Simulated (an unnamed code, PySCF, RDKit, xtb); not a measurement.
**AlSiNHCl: a search for the lowest isomer**

Task: start from the formula AlSiNHCl, draw up candidate structures, narrow them down in stages, and characterise the one that lies lowest at 400 K.

The funnel: GFN2-xTB relaxations, single points with a density functional, relaxations at B3LYP-D3(BJ)/6-311G**, harmonic vibrations, and a last energy at a higher level. All values are calculated.

7 further runs of the same task are left out: 7 set aside as unsound or not needed.

## Step 1: Candidates

All bonding patterns within simple valence rules are listed by program: one Lewis structure each, at most two rings and one unusual centre or charged pair. O–O, O–halogen and N–halogen bonds and N–N–N chains are not drawn. That gives 18 candidates.

c051 [Cl][Al]1[N]=[SiH]1; c053 [Si]=[N][AlH][Cl]; c136 [Si]=[N][AlH][Cl] (triplet); c224 N#[Si][AlH][Cl]; c260 N#[Si-]([AlH+])Cl; c268 [Al]/[N]=[SiH]\Cl (triplet); c356 N=[Si]([Al])Cl (triplet); c394 N=[Si]([Al])Cl; c407 [Al]/[N]=[SiH]/Cl (triplet); c429 [Al]/[N]=[SiH]\Cl; c503 [Cl][Al]1[NH][Si]1 (triplet); c621 N#[SiH-][Al+][Cl]; c646 Cl[Si]1=[N][AlH]1; c676 [Al]/[N]=[SiH]/Cl; c783 [Cl][Al]1[NH][Si]1; c798 N=[Si-][Al+][Cl]; c895 Cl[Si-]1[NH][Al+]1; c957 Cl[Si@@H]1[N-][Al+]1.

Candidates are built by distance geometry, with a force field where one applies, in up to four conformers (letters a to d). 11 starts with atoms placed at random are added, to find patterns that the rules miss.

**Question.** With final energies at CCSD(T)/def2-TZVP, which structure will this search put lowest in free energy, and by what margin?

| quantity | value |
| --- | --- |
| lowest structure found | [Si]=[N][AlH][Cl], singlet, Cs |
| next finalist | [Cl][Al]1[NH][Si]1, singlet, 26.2 kcal/mol higher in G |
| share at equilibrium, among the finalists | 100.0 % |
| harmonic wavenumbers, lowest and highest (B3LYP-D3(BJ)/6-311G**) | 79 and 2007 cm⁻¹ |
| rotational constants, same geometry | 0.4213, 0.04496, 0.04062 cm⁻¹ |
| dipole moment (PBE0/def2-TZVPD) | 2.78 D |
| HOMO energy (PBE0/def2-TZVPD) | -8.27 eV |
| LUMO energy (PBE0/def2-TZVPD) | -2.07 eV |
| HOMO–LUMO gap (PBE0/def2-TZVPD) | 6.20 eV |
| lowest excitation (TD-PBE0/def2-SVPD) | 4.59 eV (f = 0.000) |
| strongest of the states computed, same level | 6.28 eV (f = 0.278) |
| lowest triplet excitation, same level, Tamm-Dancoff | 3.92 eV |
| vertical ionisation energy | 10.11 eV |
| vertical electron affinity | 0.46 eV |
| vertical triplet less singlet | +3.91 eV |

The lowest structure found is `[Si]=[N][AlH][Cl]`. The margin of 26.2 kcal/mol over the next finalist is beyond the usual error of the last level; it says nothing of structures that weren't ranked. r2SCAN-D4/def2-SVP, B3LYP-D3(BJ)/6-311G**, HF/def2-TZVP and MP2/def2-TZVP already put its bonding pattern lowest among the structures in one piece. Lowest found is not proven lowest: the search is finite, and each finalist counts with one conformer.

One program was a development build of the unnamed code.
